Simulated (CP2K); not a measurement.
**SnH4S (SMILES [SH][SnH3]): PM6**

Aim: the vertical ionisation energy of SnH4S at PM6, from 2 runs. 

The results are computed with CP2K 2026.2.

2 further runs of the same task are left out: 2 set aside as unsound or not needed.

## (1) The system as given

The species is SnH4S (6 atoms), meant as a singlet with charge 0. As SMILES, `[SH][SnH3]`. Geometry: relaxed at PBE0-D4/def2-TZVP.

Bond lengths: S1–Sn2 2.406 Å, S1–H3 1.343 Å, Sn2–H4 1.706 Å, Sn2–H5 1.706 Å, Sn2–H6 1.701 Å. Angles: S1–Sn2–H4 109.4°, S1–Sn2–H5 109.5°, S1–Sn2–H6 104.7°, Sn2–S1–H3 93.9°, H4–Sn2–H5 110.2°, H4–Sn2–H6 111.4°, H5–Sn2–H6 111.4°.

## (2) A single-point energy at PM6

Input file molecule.inp:

```
&GLOBAL
 PROJECT_NAME molecule
 RUN_TYPE ENERGY
 PRINT_LEVEL MEDIUM
&END GLOBAL

&FORCE_EVAL
 METHOD Quickstep
 &DFT
  &QS
   METHOD PM6
   EPS_DEFAULT 1.0E-10
   &SE
    &COULOMB
     CUTOFF [angstrom] 50
     RC_RANGE [angstrom] 0
    &END COULOMB
    &EXCHANGE
     CUTOFF [angstrom] 50
     RC_RANGE [angstrom] 0
    &END EXCHANGE
   &END SE
  &END QS
  # cluster boundary conditions
  &POISSON
   PERIODIC NONE
   POISSON_SOLVER ANALYTIC
  &END POISSON
  &SCF
   SCF_GUESS ATOMIC
   EPS_SCF 1.0E-06
   MAX_SCF 80
   ADDED_MOS 8
   &DIAGONALIZATION
    ALGORITHM STANDARD
   &END DIAGONALIZATION
   &MIXING
    METHOD DIRECT_P_MIXING
    ALPHA 0.4
   &END MIXING
  &END SCF
  &PRINT
   &MOMENTS
    PERIODIC F
    REFERENCE COM
    MAX_MOMENT 1
   &END MOMENTS
   &MO ON
    ENERGIES T
    OCCUPATION_NUMBERS T
    NDIGITS 6
    &EACH
     QS_SCF 0
    &END EACH
    ADD_LAST NUMERIC
   &END MO
   &HIRSHFELD OFF
   &END HIRSHFELD
  &END PRINT
 &END DFT
 &SUBSYS
  # box in angstrom
  &CELL
   ABC 14.9 15.8 14.9
   PERIODIC NONE
  &END CELL
  &COORD
   S      8.791300     7.017950     8.888700
   Sn     7.445000     8.379450     7.432600
   H      8.893600     6.011150     8.005500
   H      6.006400     7.548150     7.047500
   H      8.320300     8.729950     6.011300
   H      7.127600     9.788850     8.330100
  &END COORD
 &END SUBSYS
&END FORCE_EVAL
```

Launch:

```console
$ OMP_NUM_THREADS=1 cp2k.psmp molecule.inp > molecule.out
```

Standard output (excerpt; [...] marks lines left out):

```text
CP2K| version string:                                       CP2K version 2026.2
[...]
 GLOBAL| Method name                                                        CP2K
[...]
 GLOBAL| Run type                                                         ENERGY
[...]
                             - Atoms:                                          6
[...]
                             - Spherical basis functions:                     17
[...]
 Number of electrons:                                                         14
[...]
     1 P_Mix/Diag. 0.40E+00    0.0     0.69275087        -8.4761981565 -8.48E+00
[...]
    18 DIIS/Diag.  0.32E-06    0.0     0.00000062       -11.1020175278 -1.85E-12
  *** SCF run converged in    18 steps ***
  Core-core repulsion energy [eV]:                            376.46781705777011
  Core Hamiltonian energy [eV]:                              -446.25746298386258
  Two-electron integral energy [eV]:                         -464.62322920776990
  Electronic energy [eV]:                                    -678.56907758774753
  Total energy [eV]:                                         -302.10126052997742
  Atomic reference energy [eV]:                               303.11795489167793
  Heat of formation [kcal/mol]:                                23.44553081600153
[...]
 SE_DIPOLE| Moment [Debye]          1.62110063      -1.00595771       2.45059078
 SE_DIPOLE| Derivative [a.u.]       0.00000000       0.00000000       0.00000000
 ENERGY| Total FORCE_EVAL ( QS ) energy [hartree]            -11.102017527755734
[...]
```

It took 0.48 s on 1 thread of Arm Neoverse N1, shared host; peak memory 0.14 GiB.

## (3) The doublet cation

Input file qs.inp:

```
&GLOBAL
  PROJECT_NAME qs
  RUN_TYPE ENERGY
  PRINT_LEVEL MEDIUM
&END GLOBAL
&FORCE_EVAL
  METHOD Quickstep
  &DFT
    CHARGE 1
    MULTIPLICITY 2
    SPIN_POLARIZED T
    ! Quickstep
    &QS
      METHOD PM6
      EPS_DEFAULT 1.0E-10
      &SE
        &COULOMB
          CUTOFF [angstrom] 50
          RC_RANGE [angstrom] 0
        &END COULOMB
        &EXCHANGE
          CUTOFF [angstrom] 50
          RC_RANGE [angstrom] 0
        &END EXCHANGE
      &END SE
    &END QS
    ! no periodic images
    &POISSON
      PERIODIC NONE
      POISSON_SOLVER ANALYTIC
    &END POISSON
    &SCF
      SCF_GUESS ATOMIC
      EPS_SCF 1.0E-06
      MAX_SCF 150
      ADDED_MOS 8
      &DIAGONALIZATION
        ALGORITHM STANDARD
      &END DIAGONALIZATION
      &MIXING
        METHOD DIRECT_P_MIXING
        ALPHA 0.4
      &END MIXING
    &END SCF
    ! extra output
    &PRINT
      &MOMENTS
        PERIODIC F
        REFERENCE COM
        MAX_MOMENT 1
      &END MOMENTS
      &MO ON
        ENERGIES T
        OCCUPATION_NUMBERS T
        NDIGITS 6
        &EACH
          QS_SCF 0
        &END EACH
        ADD_LAST NUMERIC
      &END MO
      &HIRSHFELD OFF
      &END HIRSHFELD
    &END PRINT
  &END DFT
  &SUBSYS
    ! vacuum box
    &CELL
      ABC [angstrom] 14.9 15.8 14.9
      PERIODIC NONE
    &END CELL
    &COORD
      S      8.791300     7.017950     8.888700
      Sn     7.445000     8.379450     7.432600
      H      8.893600     6.011150     8.005500
      H      6.006400     7.548150     7.047500
      H      8.320300     8.729950     6.011300
      H      7.127600     9.788850     8.330100
    &END COORD
  &END SUBSYS
&END FORCE_EVAL
```

Launch:

```console
$ OMP_NUM_THREADS=1 cp2k.psmp qs.inp > qs.out
```

Standard output (excerpt; [...] marks lines left out):

```text
CP2K| version string:                                       CP2K version 2026.2
[...]
 GLOBAL| Method name                                                        CP2K
[...]
 GLOBAL| Run type                                                         ENERGY
[...]
                             - Atoms:                                          6
[...]
                             - Spherical basis functions:                     17
[...]
 Number of electrons:                                                          7
[...]
     1 P_Mix/Diag. 0.40E+00    0.0     0.34681120        -8.1684874093 -8.17E+00
[...]
    31 DIIS/Diag.  0.18E-06    0.0     0.00000082       -10.7808264169 -7.02E-12
  *** SCF run converged in    31 steps ***
  Core-core repulsion energy [eV]:                            376.46781705777011
  Core Hamiltonian energy [eV]:                              -412.73359263955183
  Two-electron integral energy [eV]:                         -514.19086067771536
  Electronic energy [eV]:                                    -669.82902297840951
  Total energy [eV]:                                         -293.36120592063941
  Atomic reference energy [eV]:                               303.11795489167793
  Heat of formation [kcal/mol]:                               224.99599415685577
[...]
 SE_DIPOLE| Moment [Debye]         -2.11372643       2.77292317      -1.57968079
 SE_DIPOLE| Derivative [a.u.]       0.00000000       0.00000000       0.00000000
 ENERGY| Total FORCE_EVAL ( QS ) energy [hartree]            -10.780826416880563
[...]
```

It took 0.55 s on 1 thread of Arm Neoverse N1, shared host; peak memory 0.14 GiB.

## (4) Summary of results

At PM6:

| quantity | value |
| --- | --- |
| singlet SnH4S: total energy | -11.10202 Eh |
| singlet SnH4S: dipole moment | 3.11 D |
| singlet SnH4S: HOMO energy | -9.05 eV |
| singlet SnH4S: LUMO energy | 0.07 eV |
| singlet SnH4S: HOMO–LUMO gap | 9.12 eV |
| singlet SnH4S: heat of formation | 23.4 kcal/mol |
| doublet cation: total energy | -10.78083 Eh |
| doublet cation: HOMO energy (highest over α and β) | -15.87 eV |
| doublet cation: LUMO energy (lowest over α and β) | -8.40 eV |
| doublet cation: heat of formation | 225.0 kcal/mol |
| vertical ionisation energy (to the doublet cation) | 8.740 eV |

**Reading.** The vertical ionisation energy comes to 8.74 eV (843 kJ/mol).
